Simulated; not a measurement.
**MoF2: a trial structure relaxed**

Where does MoF2 go from the start given, Cu2Sb type (P4/nmm, No. 129)?

Method: DFT PBE, scalar-relativistic, plane waves, PAW.

## (1) The structure to begin with

Symmetry: P4/nmm, No. 129, tetragonal system. Conventional cell: a = 3.519 Å, b = 3.519 Å, c = 5.370 Å, α = 90.00°, β = 90.00°, γ = 90.00°. Mo (site symmetry 4mm) has 9 F at 2.31 to 2.49 Å as nearest neighbours. Around F (site symmetry -4m2) lie 8 F at 2.28 to 2.49 Å and 4 Mo at 2.39 Å. Around F (site symmetry 4mm) lie 4 F at 2.28 Å and 5 Mo at 2.31 to 2.49 Å.

As a file:

```
CELL_PARAMETERS angstrom
3.51934 0.00000 0.00000
0.00000 3.51934 0.00000
0.00000 0.00000 5.36981
ATOMIC_POSITIONS crystal
Mo 0.00000 0.50000 0.70000
Mo 0.50000 0.00000 0.30000
F 0.00000 0.00000 0.00000
F 0.50000 0.50000 0.00000
F 0.00000 0.50000 0.27000
F 0.50000 0.00000 0.73000
```

## (2) A first look at the start

The input, input.yaml:

```yaml
crystal:
  lattice:
    - [3.5193391344, 0.0, 0.0]
    - [0.0, 3.5193391344, 0.0]
    - [0.0, 0.0, 5.3698132935]
  atoms:
    - { symbol: Mo, position: [0.0, 0.5, 0.7], spin: 1.0 }
    - { symbol: Mo, position: [0.5, 0.0, 0.3], spin: 1.0 }
    - { symbol: F, position: [0.0, 0.0, 0.0] }
    - { symbol: F, position: [0.5, 0.5, 0.0] }
    - { symbol: F, position: [0.0, 0.5, 0.27] }
    - { symbol: F, position: [0.5, 0.0, 0.73] }
basis:
  ecutwfc: 420
kpoints:
  mp_grid: { grid: [6, 6, 4] }
hamiltonian:
  xc: pbe
scf:
  occupations: { method: gaussian, width: 0.1 }
  lower_state_search: "off"
output:
  forces: true
  stress: true
  eigenvalues: true
  populations: true
magnetization:
  spin_polarized: true
```

The run is started by

```
> dft run input.yaml --threads 1 --pin off --max-ram 2560MiB --backend cpu --events-out ev --progress --plain --runs-dir out
```

The program printed, shortened:

```text
Warning: RAYON_NUM_THREADS=1 ignored (pool sized by the plan → 1); use --threads N
[...]
Pseudopotentials: kind: paw
Pseudopotential: Mo, paw, valence charge 14, recommended cutoff 420 eV (normal), Mo.paw
Pseudopotential: F, paw, valence charge 7, recommended cutoff 420 eV (normal), F.paw
Functional definition: PBE
[...]
Crystal: 6 atoms, lattice volume = 66.509 Å³
Basis set: ecut = 420 eV, 1293 PW (Γ), exchange–correlation on 48×48×72 points (8 copies of the dense FFT grid, shifted against one another)
Bands: 35, of which v1, the nominal top of the filled ones, is band 28 counted from 1 (27 counted from 0)
Symmetry: 16 space group operations
Space group: P4/nmm (ITA 129), of the structure as read, at distance tolerance 4.1e-5 Å
[...]
  atom   3  F     -0.00000000     0.00000000     0.00000000
  atom   4  F      0.00000000     0.00000000    -0.00000000
  atom   5  F      0.00000000     0.00000000     2.58692478
  atom   6  F     -0.00000000     0.00000000    -2.58692478
[...]
--- Stress (GPa, compression-positive) ---
        3.060905       0.000000       0.000000
        0.000000       3.060905       0.000000
        0.000000       0.000000      -1.710193
  P = ⅓ Tr σ = 1.4705 GPa (14.705 kbar)
--- Band table (eV; the first three rows and the last of 60) ---
[...]
--- Löwdin populations: 6 sites ---
  site symbol       q [e]    m [muB]
     0     Mo     12.9739     1.9898
     1     Mo     12.9739     1.9898
     2      F      7.4647     0.0464
     3      F      7.4647     0.0464
     4      F      7.4389     0.0823
     5      F      7.4389     0.0823
  spilling = 0.004373 (of n_electrons = 56.000000)
```

Wall time 13 s (1 thread of Arm Neoverse V2, shared host); peak memory 0.38 GiB.

By site:

| atom | moment in the atom's sphere (μB) | Löwdin electrons |
| --- | --- | --- |
| Mo1 | 1.44 | 12.97 |
| Mo2 | 1.44 | 12.97 |
| F3 | 0.04 | 7.46 |
| F4 | 0.04 | 7.46 |
| F5 | 0.08 | 7.44 |
| F6 | 0.08 | 7.44 |

The Löwdin counts miss 0.24 of the 56 electrons, which the atomic orbitals do not span, so they are no charges.

The probe gives pressure 1.5 GPa, largest force 2.59 eV/Å, gap on this mesh none (metal). With stress or forces this large, a rough relaxation on a coarse mesh goes ahead of the careful one.

## (3) Rough relaxation on the coarse mesh

Edit input.yaml of step 2 so:

```diff
@@ -6,4 +6,4 @@
   atoms:
-    - { symbol: Mo, position: [0.0, 0.5, 0.7], spin: 1.0 }
-    - { symbol: Mo, position: [0.5, 0.0, 0.3], spin: 1.0 }
+    - { symbol: Mo, position: [0.0, 0.5, 0.7], spin: 1.59 }
+    - { symbol: Mo, position: [0.5, 0.0, 0.3], spin: 1.59 }
     - { symbol: F, position: [0.0, 0.0, 0.0] }
@@ -28 +28,6 @@
   spin_polarized: true
+relax:
+  adjacent_minimum: "off"
+  f_tol: 0.04
+  max_steps: 70
+  cell: { stress_tol: 0.4 }
```

The run is started by

```
> dft run input.yaml --threads 1 --pin off --max-ram 2560MiB --backend cpu --events-out ev --progress --plain --runs-dir out
```

The program printed:

```text
Warning: RAYON_NUM_THREADS=1 ignored (pool sized by the plan → 1); use --threads N
Engine: dft, aarch64-unknown-linux-gnu
[... 4 set-up lines as earlier in the session ...]
  parameter kappa = 0.804
  parameter beta = 0.06672455060314922
  exchange = pbe_x(kappa = kappa, mu = beta*pi^2/3)
  correlation = pbe_c(beta = beta)
Crystal: 6 atoms, lattice volume = 66.509 Å³
Basis set: ecut = 420 eV, 1293 PW (Γ), exchange–correlation on 48×48×72 points (8 copies of the dense FFT grid, shifted against one another)
Bands: 36, of which v1, the nominal top of the filled ones, is band 28 counted from 1 (27 counted from 0)
[... 2 set-up lines as earlier in the session ...]
Magnetic group: BNS 129.411 (UNI 1071), of the structure as read, at distance tolerance 4.1e-5 Å
k-points: 30 of 144
Non-local potential: Mo, projectors of the file, l = 0: 3, l = 1: 2, l = 2: 2, l = 3: 1
Non-local potential: F, projectors of the file, l = 0: 2, l = 1: 2, l = 2: 1
PAW form: soft (Blöchl's): semilocal exchange-correlation on the pseudo side does not see the compensation charge
PAW one-centre angular grid: Mo, 590 points (default); XC on 64 Gauss nodes
PAW one-centre angular grid: F, 110 points (default); XC on 64 Gauss nodes
Initial density: superposition of atomic densities (chi_scale 0.1, normalization cell, long waves kept (reshape's long-wave potential 0.46 eV rms))
Starting moments: Σ|m| = 3.18 μB on 2 of 6 sites
Initial wavefunctions: pseudopotential atomic-orbital guess
Functional: x = pbe(κ = 0.804, μ = 0.2195149727645171), c = pbe(β = 0.06672455060314922)
SCF iter   1: F=—  HF=-13144.185674 eV  |F-HF|=—  |Δ(HF+E_count)|=         —  Δρ=1.42e-1 (↑1.30e-1 ↓1.42e-1)  dr2=7.20e1  dr2_m=5.03e-1  M=2.162 μB ∫|m|=2.485 μB  β_m=0.30  ethr=3.10e-3  ⟨swp⟩=5.8  Hψ=8042  notcnv=0
preconditioner: auto → Kerker (q_TF=auto, 2.651 Å⁻¹)  [metal: Δε(μ)=0.003 eV  Ē_g=8.903 eV  σ=0.100 eV  W_gap=0.02  n_scr=20 (ndim 8)  ℏωp=28.8 eV  f_vac=0.000  D(μ)=6.93/eV (n_scr^D=106)]
spin=Collinear: Kerker preconditioning applied to the charge; magnetization (m = ρ↑ − ρ↓) channel mixes plain (no charge-response kernel on spin).
SCF iter   2: F=—  HF=-13138.848655 eV  |F-HF|=—  |Δ(HF+E_count)|=    5.34e0  Δρ=4.25e-2 (↑4.25e-2 ↓3.61e-2)  dr2=4.77e0  dr2_m=2.19e-1  M=3.100 μB ∫|m|=3.104 μB  β_m=0.30  ethr=3.10e-3  ⟨swp⟩=3.0  Hψ=4600  notcnv=0  defer=58
SCF iter   3: F=—  HF=-13138.520746 eV  |F-HF|=—  |Δ(HF+E_count)|=   3.28e-1  Δρ=2.58e-2 (↑2.58e-2 ↓2.35e-2)  dr2=3.24e0  dr2_m=1.17e-1  M=3.199 μB ∫|m|=3.205 μB  β_m=1.00  ethr=3.10e-3  ⟨swp⟩=2.0  Hψ=3001  notcnv=0  defer=64
SCF iter   4: F=—  HF=-13138.067819 eV  |F-HF|=—  |Δ(HF+E_count)|=   4.53e-1  Δρ=2.01e-2 (↑2.01e-2 ↓1.77e-2)  dr2=1.47e0  dr2_m=2.40e-2  M=3.532 μB ∫|m|=3.544 μB  β_m=1.00  ethr=3.10e-3  ⟨swp⟩=3.0  Hψ=3935  notcnv=0  defer=64
SCF iter   5: F=—  HF=-13137.791252 eV  |F-HF|=—  |Δ(HF+E_count)|=   2.77e-1  Δρ=9.20e-3 (↑9.20e-3 ↓7.28e-3)  dr2=8.57e-2  dr2_m=1.39e-2  M=3.817 μB ∫|m|=3.828 μB  β_m=1.00  ethr=2.63e-3  ⟨swp⟩=2.1  Hψ=3084  notcnv=0  defer=59
SCF iter   6: F=—  HF=-13137.805645 eV  |F-HF|=—  |Δ(HF+E_count)|=   1.44e-2  Δρ=7.11e-3 (↑7.11e-3 ↓5.77e-3)  dr2=4.53e-2  dr2_m=7.31e-3  M=4.016 μB ∫|m|=4.027 μB  β_m=1.00  ethr=1.53e-4  ⟨swp⟩=1.6  Hψ=2520  notcnv=0  defer=46
SCF iter   7: F=—  HF=-13137.822795 eV  |F-HF|=—  |Δ(HF+E_count)|=   1.72e-2  Δρ=2.86e-3 (↑2.86e-3 ↓2.10e-3)  dr2=8.75e-3  dr2_m=2.04e-3  M=4.121 μB ∫|m|=4.132 μB  β_m=1.00  ethr=8.09e-5  ⟨swp⟩=2.0  Hψ=3822  notcnv=0  defer=46
SCF iter   8: F=—  HF=-13137.826693 eV  |F-HF|=—  |Δ(HF+E_count)|=   3.90e-3  Δρ=1.90e-3 (↑1.90e-3 ↓1.34e-3)  dr2=2.08e-3  dr2_m=8.89e-4  M=4.189 μB ∫|m|=4.198 μB  β_m=0.30  ethr=1.56e-5  ⟨swp⟩=2.0  Hψ=2935  notcnv=0  defer=46
Mixer restart at iter 8: flushing history
spin-set hold released at iteration 8 (site moments contracting): the magnetisation degrees of freedom join the quasi-Newton model from the next iteration; the mixer history was flushed
SCF iter   9: F=—  HF=-13137.829634 eV  |F-HF|=—  |Δ(HF+E_count)|=   2.94e-3  Δρ=1.58e-3 (↑1.58e-3 ↓1.07e-3)  dr2=1.29e-3  dr2_m=7.04e-4  M=4.202 μB ∫|m|=4.211 μB  β_m=0.65  ethr=3.71e-6  ⟨swp⟩=1.0  Hψ=2257  notcnv=0  defer=46
SCF iter  10: F=—  HF=-13137.833260 eV  |F-HF|=—  |Δ(HF+E_count)|=   3.63e-3  Δρ=7.06e-4 (↑7.06e-4 ↓5.02e-4)  dr2=4.24e-4  dr2_m=1.39e-4  M=4.251 μB ∫|m|=4.260 μB  β_m=0.73  ethr=2.31e-6  ⟨swp⟩=2.4  Hψ=3811  notcnv=0  defer=46
SCF iter  11: F=—  HF=-13137.833321 eV  |F-HF|=—  |Δ(HF+E_count)|=   6.01e-5  Δρ=2.81e-4 (↑2.81e-4 ↓2.00e-4)  dr2=8.16e-5  dr2_m=1.93e-5  M=4.263 μB ∫|m|=4.272 μB  β_m=0.86  ethr=7.57e-7  ⟨swp⟩=2.4  Hψ=3301  notcnv=0  defer=46
SCF iter  12: F=—  HF=-13137.833748 eV  |F-HF|=—  |Δ(HF+E_count)|=   4.27e-4  Δρ=1.11e-4 (↑1.11e-4 ↓8.61e-5)  dr2=2.63e-5  dr2_m=7.65e-7  M=4.271 μB ∫|m|=4.280 μB  β_m=0.82  ethr=1.46e-7  ⟨swp⟩=2.1  Hψ=3503  notcnv=0  defer=46
SCF iter  13: F=—  HF=-13137.833745 eV  |F-HF|=—  |Δ(HF+E_count)|=   3.16e-6  Δρ=5.73e-5 (↑5.73e-5 ↓5.67e-5)  dr2=9.64e-6  dr2_m=3.06e-7  M=4.272 μB ∫|m|=4.280 μB  β_m=0.79  ethr=4.69e-8  ⟨swp⟩=2.0  Hψ=3253  notcnv=0  defer=46
SCF iter  14: F=—  HF=-13137.833743 eV  |F-HF|=—  |Δ(HF+E_count)|=   1.40e-6  Δρ=2.02e-5 (↑2.02e-5 ↓1.30e-5)  dr2=1.03e-6  dr2_m=8.60e-8  M=4.272 μB ∫|m|=4.280 μB  β_m=0.90  ethr=1.72e-8  ⟨swp⟩=2.1  Hψ=3121  notcnv=0  defer=46
SCF iter  15: F=-13137.833743 eV  HF=-13137.833743 eV  |F-HF|=3.77e-8  |Δ(HF+E_count)|=   7.48e-8  Δρ=6.01e-6 (↑6.01e-6 ↓2.61e-6)  dr2=6.33e-8  dr2_m=4.91e-9  M=4.271 μB ∫|m|=4.280 μB  ethr=1.79e-10  ⟨swp⟩=5.5  Hψ=8624  notcnv=0
SCF 1 converged in 15 iterations: F = -13137.833743 eV  dr2 = 6.33e-8
relax step   1: F+E_penalty+E_count = -13137.83374321 eV  Δ(F+E_penalty+E_count) = +0.000e0 eV  max|allowed force component| = 2.587e0 eV/Å  Δτ_max = 0.0000 Å  P = +1.472 GPa  Ω = 66.509 Å³  (15 SCF iters, dr2 threshold 1.00e-7 eV, accepted)
[... from here on, the SCF cycles and remarks between the steps are left out ...]
relax step   2: F+E_penalty+E_count = -13138.53693687 eV  Δ(F+E_penalty+E_count) = -7.032e-1 eV  max|allowed force component| = 3.977e-1 eV/Å  Δτ_max = 0.1959 Å  P = +4.073 GPa  Ω = 66.544 Å³  energy of the carried Pulay correction = -1.526e-4 eV  (11 SCF iters, dr2 threshold 6.00e-7 eV, accepted)
relax step   3: F+E_penalty+E_count = -13138.58518325 eV  Δ(F+E_penalty+E_count) = -4.825e-2 eV  max|allowed force component| = 4.241e-1 eV/Å  Δτ_max = 0.0398 Å  P = -0.632 GPa  Ω = 70.238 Å³  energy of the carried Pulay correction = -1.598e-2 eV  (9 SCF iters, dr2 threshold 6.00e-7 eV, accepted)
relax step   4: F+E_penalty+E_count = -13138.73880453 eV  Δ(F+E_penalty+E_count) = -1.536e-1 eV  max|allowed force component| = 1.528e0 eV/Å  Δτ_max = 0.0437 Å  P = +6.900 GPa  Ω = 70.985 Å³  energy of the carried Pulay correction = -1.908e-2 eV  (13 SCF iters, dr2 threshold 6.00e-7 eV, accepted)
relax step   5: F+E_penalty+E_count = -13139.43719816 eV  Δ(F+E_penalty+E_count) = -6.984e-1 eV  max|allowed force component| = 7.300e-1 eV/Å  Δτ_max = 0.1588 Å  P = +1.112 GPa  Ω = 77.858 Å³  energy of the carried Pulay correction = -4.607e-2 eV  (10 SCF iters, dr2 threshold 6.00e-7 eV, accepted)
relax step   6: F+E_penalty+E_count = -13139.65996226 eV  Δ(F+E_penalty+E_count) = -2.228e-1 eV  max|allowed force component| = 5.191e-1 eV/Å  Δτ_max = 0.1433 Å  P = -1.960 GPa  Ω = 80.918 Å³  energy of the carried Pulay correction = -5.729e-2 eV  (12 SCF iters, dr2 threshold 6.00e-7 eV, accepted)
relax step   7: F+E_penalty+E_count = -13139.77194301 eV  Δ(F+E_penalty+E_count) = -1.120e-1 eV  max|allowed force component| = 3.102e-1 eV/Å  Δτ_max = 0.0851 Å  P = -0.651 GPa  Ω = 80.711 Å³  energy of the carried Pulay correction = -5.655e-2 eV  (8 SCF iters, dr2 threshold 6.00e-7 eV, accepted)
relax step   8: F+E_penalty+E_count = -13139.80943294 eV  Δ(F+E_penalty+E_count) = -3.749e-2 eV  max|allowed force component| = 1.215e-1 eV/Å  Δτ_max = 0.0483 Å  P = -0.854 GPa  Ω = 80.526 Å³  energy of the carried Pulay correction = -5.588e-2 eV  (8 SCF iters, dr2 threshold 6.00e-7 eV, accepted)
relax step   9: F+E_penalty+E_count = -13139.81348914 eV  Δ(F+E_penalty+E_count) = -4.056e-3 eV  max|allowed force component| = 1.312e-2 eV/Å  Δτ_max = 0.0083 Å  P = +0.121 GPa  Ω = 80.060 Å³  energy of the carried Pulay correction = -5.419e-2 eV  (6 SCF iters, dr2 threshold 6.00e-7 eV, accepted)
relax step  10: F+E_penalty+E_count = -13140.01398232 eV  Δ(F+E_penalty+E_count) = -2.005e-1 eV  max|allowed force component| = 1.983e-2 eV/Å  Δτ_max = 0.0000 Å  P = +3.989 GPa  Ω = 80.060 Å³  stress off target by 5.75e0 GPa  SCF on the basis re-selected at this cell (its energy is not comparable with the rows above)  (8 SCF iters)
relax step  11: F+E_penalty+E_count = -13140.04991013 eV  Δ(F+E_penalty+E_count) = -3.593e-2 eV  max|allowed force component| = 2.764e-2 eV/Å  Δτ_max = 0.0352 Å  P = +1.177 GPa  Ω = 82.453 Å³  energy of the carried Pulay correction = -8.891e-3 eV  (8 SCF iters, dr2 threshold 6.00e-7 eV, accepted)
relax step  12: F+E_penalty+E_count = -13140.05275386 eV  Δ(F+E_penalty+E_count) = -2.844e-3 eV  max|allowed force component| = 9.590e-3 eV/Å  Δτ_max = 0.0304 Å  P = +0.014 GPa  Ω = 83.689 Å³  energy of the carried Pulay correction = -1.330e-2 eV  (8 SCF iters, dr2 threshold 6.00e-7 eV, accepted)
relax step  13: F+E_penalty+E_count = -13140.07157592 eV  Δ(F+E_penalty+E_count) = -1.882e-2 eV  max|allowed force component| = 9.518e-3 eV/Å  Δτ_max = 0.0000 Å  P = +0.460 GPa  Ω = 83.689 Å³  stress off target by 5.50e-1 GPa  SCF on the basis re-selected at this cell (its energy is not comparable with the rows above)  (6 SCF iters)
relax step  14: F+E_penalty+E_count = -13140.07041090 eV  Δ(F+E_penalty+E_count) = +1.165e-3 eV  max|allowed force component| = 2.313e-2 eV/Å  Δτ_max = 0.0103 Å  P = +0.118 GPa  Ω = 84.244 Å³  energy of the carried Pulay correction = -2.124e-3 eV  (7 SCF iters, dr2 threshold 6.00e-7 eV, accepted)
relax step  15: F+E_penalty+E_count = -13140.07261029 eV  Δ(F+E_penalty+E_count) = -2.199e-3 eV  max|allowed force component| = 2.302e-2 eV/Å  Δτ_max = 0.0000 Å  P = +0.138 GPa  Ω = 84.244 Å³  stress off target by 2.08e-1 GPa  SCF on the basis re-selected at this cell (its energy is not comparable with the rows above)  (5 SCF iters)
basis re-selected at this cell: Δ(F+E_penalty+E_count) = -2.199e-3 eV, ΔP = +0.020 GPa vs the last step (what re-selecting the basis moved, of the pressure what is left beyond the Pulay correction that the steps carried, after the strain that the cell walked since its last selection, with what the two solves' SCF thresholds leave and, on support functions, any second-order correction that the steps lacked; it is no measure of the basis error at this ecutwfc). This SCF's stress stands 2.08e-1 GPa from its target on what of the cell is left free (relax.cell.stress_tol is 4.00e-1 GPa) and its largest allowed force component is 2.30e-2 eV/Å (relax.f_tol is 4.00e-2 eV/Å): within both
SCF converged after 5 iterations
Magnetization: 8.0000 μB (32.0000 up, 24.0000 down)
Absolute magnetization: 8.0092 μB (∫|ρ↑−ρ↓|, with the PAW one-centre terms)
Spin contamination: 0.0211 ħ² per cell (⟨S²⟩ above its minimum at these occupations)
Per-site moments (μB) at R_I (Å): [(2.146914548511404, 0.8458501939797508), (2.146914548511402, 0.8458501939797505), (0.10442167208643491, 0.9907007467626855), (0.10442167208643445, 0.9907007467626855), (0.08105282477116874, 0.8458501939797508), (0.08105282477116899, 0.8458501939797505)]
Free energy (F): -13140.072610 eV
Harris-Foulkes:  -13140.072610 eV  (|F-HF|=1.09e-9)
Internal energy: -13140.041300 eV  (E = F + TS)
E sigma→0 (E₀):  -13140.056955 eV
Entropy (-TS):   -0.031310 eV (-5.218 meV/atom)
Fermi energy:    10.105585 eV
--- Per-component energies (eV) ---
  E_band       = -464.064011
  E_kinetic    = 1702.943108
  E_local      = -4415.900007  (includes V_loc(G=0)·N_el)
  E_nonlocal   = 591.455418
  E_hartree    = 1535.768445
  E_xc         = -679.552918
  E_vxc        = -857.958260  (∫ρ·V_xc dr)
  E_paw        = -7208.133980  (= ΣΔE_a)
  E_vpaw       = -556.149838  (= ΣTr[D̂ρ^β])
  E_aug_tail   = 0.008451  (compensation charges beyond the density's cutoff)
  E_ewald      = -4666.629815
  E_smearing   = -0.031310  (= −TS)
  E_closure    = 0.000000  (closes the sum)
  Σ components = -13140.072610   (vs F -13140.072610, Δ=0.00e0)
--- Forces (eV/Å), atoms counted from 1 ---
  atom   1  Mo    -0.00000000     0.00000000     0.02301994
  atom   2  Mo     0.00000000    -0.00000000    -0.02301994
  atom   3  F     -0.00000000    -0.00000000     0.00000000
  atom   4  F      0.00000000     0.00000000     0.00000000
  atom   5  F      0.00000000    -0.00000000    -0.01655021
  atom   6  F     -0.00000000     0.00000000     0.01655021
  max |Σ_I F_I| component: 2.43e-17 eV/Å
--- Stress (GPa, compression-positive) ---
        0.102552      -0.000000      -0.000000
       -0.000000       0.102552      -0.000000
       -0.000000      -0.000000       0.208084
  P = ⅓ Tr σ = 0.1377 GPa (1.377 kbar)
--- Band table (eV; the first three rows and the last of 60) ---
  k-point 0 ↑: bands = ["-52.2882", "-52.2854", "-26.7051", "-26.6383", "-26.4277", "-26.4277", "-26.4166", "-26.4166", "-15.1715", "-14.6209", "-14.3921", "-14.3362", "2.1070", "2.4225", "2.4225", "2.9069", "3.1064", "3.3762", "3.3762", "3.7430", "4.5435", "4.5435", "4.7001", "4.7001", "7.8087", "8.6019", "8.9223", "8.9774", "9.1903", "9.4584", "9.5656", "9.5656", "10.4131", "10.4131", "11.1540", "14.9362"]
[... 3 lines left out ...]
--- Relaxed structure (12 steps of the walk, 12 accepted, 3 SCFs on fresh bases) ---
  F+E_penalty+E_count = -13140.07261029 eV   max|allowed force component| = 2.302e-2 eV/Å   (the final SCF, on the basis selected at the relaxed cell)
  cell:  # Å, volume = 84.2442 Å³
    - [3.714636417523217, 1.7983860603151708e-33, -6.357070975178238e-33]
    - [2.4675529664789555e-33, 3.714636417523217, -1.672917265409461e-33]
    - [-1.1486405858510421e-32, -2.552539845596016e-33, 6.1053027924113215]
  atoms:
    - { symbol: Mo, position: [4.5409684113444166e-33, 0.5, 0.7505986574034067] }
    - { symbol: Mo, position: [0.5, -9.719244715232317e-35, 0.24940134259659355] }
    - { symbol: F, position: [-3.318789193589326e-33, -4.845371265658331e-36, 8.614692944484749e-19] }
    - { symbol: F, position: [0.5, 0.5, 8.614692944484753e-19] }
    - { symbol: F, position: [-1.8138831553366456e-33, 0.5, 0.4147355569936854] }
    - { symbol: F, position: [0.5, 1.0802327704026532e-34, 0.5852644430063147] }
--- Löwdin populations: 6 sites ---
  site symbol       q [e]    m [muB]
     0     Mo     12.8538     3.7728
     1     Mo     12.8538     3.7728
     2      F      7.5325     0.0959
     3      F      7.5325     0.0959
     4      F      7.5041     0.0826
     5      F      7.5041     0.0826
  spilling = 0.003915 (of n_electrons = 56.000000)
```

Run time: 2.4 min. Hardware: 1 thread of Arm Neoverse V2, shared host; peak memory 0.42 GiB.

The steps of the relaxation:

```
step  E - E(step 1) (eV/cell)  largest force component (eV/Å)  pressure (GPa)  volume (Å³)
   1                   0.0000                          2.5870            1.47        66.51
   2                  -0.7032                          0.3977            4.07        66.54
   3                  -0.7514                          0.4241           -0.63        70.24
   4                  -0.9051                          1.5283            6.90        70.99
   5                  -1.6035                          0.7300            1.11        77.86
   6                  -1.8262                          0.5191           -1.96        80.92
   7                  -1.9382                          0.3102           -0.65        80.71
   8                  -1.9757                          0.1215           -0.85        80.53
   9                  -1.9797                          0.0131            0.12        80.06
  10                  -2.1802                          0.0198            3.99        80.06
  11                  -2.2162                          0.0276            1.18        82.45
  12                  -2.2190                          0.0096            0.01        83.69
  13                  -2.2378                          0.0095            0.46        83.69
  14                  -2.2367                          0.0231            0.12        84.24
  15                  -2.2389                          0.0230            0.14        84.24
```

Step 1 is the start. Steps 10, 13, 15 each repeat the geometry before them on a plane-wave basis chosen anew, so the energy can jump there without any move.

|  | before | after | change |
| --- | --- | --- | --- |
| a (Å) | 3.519 | 3.715 | +5.5 % |
| b (Å) | 3.519 | 3.715 | +5.5 % |
| c (Å) | 5.370 | 6.105 | +13.7 % |
| volume (Å³/atom) | 11.08 | 14.04 | +26.7 % |
| shortest distance (Å) | 2.280 | 2.051 | -10.1 % |
| space group (0.01 Å) | P4/nmm | P4/nmm | same |

The end holds layers, chains or molecules that no bond joins, and this functional has no dispersion term, so the space between them comes out too large.

Forces and stress were held to the start's 16 operations: a distortion of lower symmetry was not tested.

Site by site:

| atom | moment in the atom's sphere (μB) | Löwdin electrons |
| --- | --- | --- |
| Mo1 | 2.15 | 12.85 |
| Mo2 | 2.15 | 12.85 |
| F3 | 0.10 | 7.53 |
| F4 | 0.10 | 7.53 |
| F5 | 0.08 | 7.50 |
| F6 | 0.08 | 7.50 |

The Löwdin counts miss 0.22 of the 56 electrons, which the atomic orbitals do not span, so they are no charges.

(Part 1 of 3 ends here.)
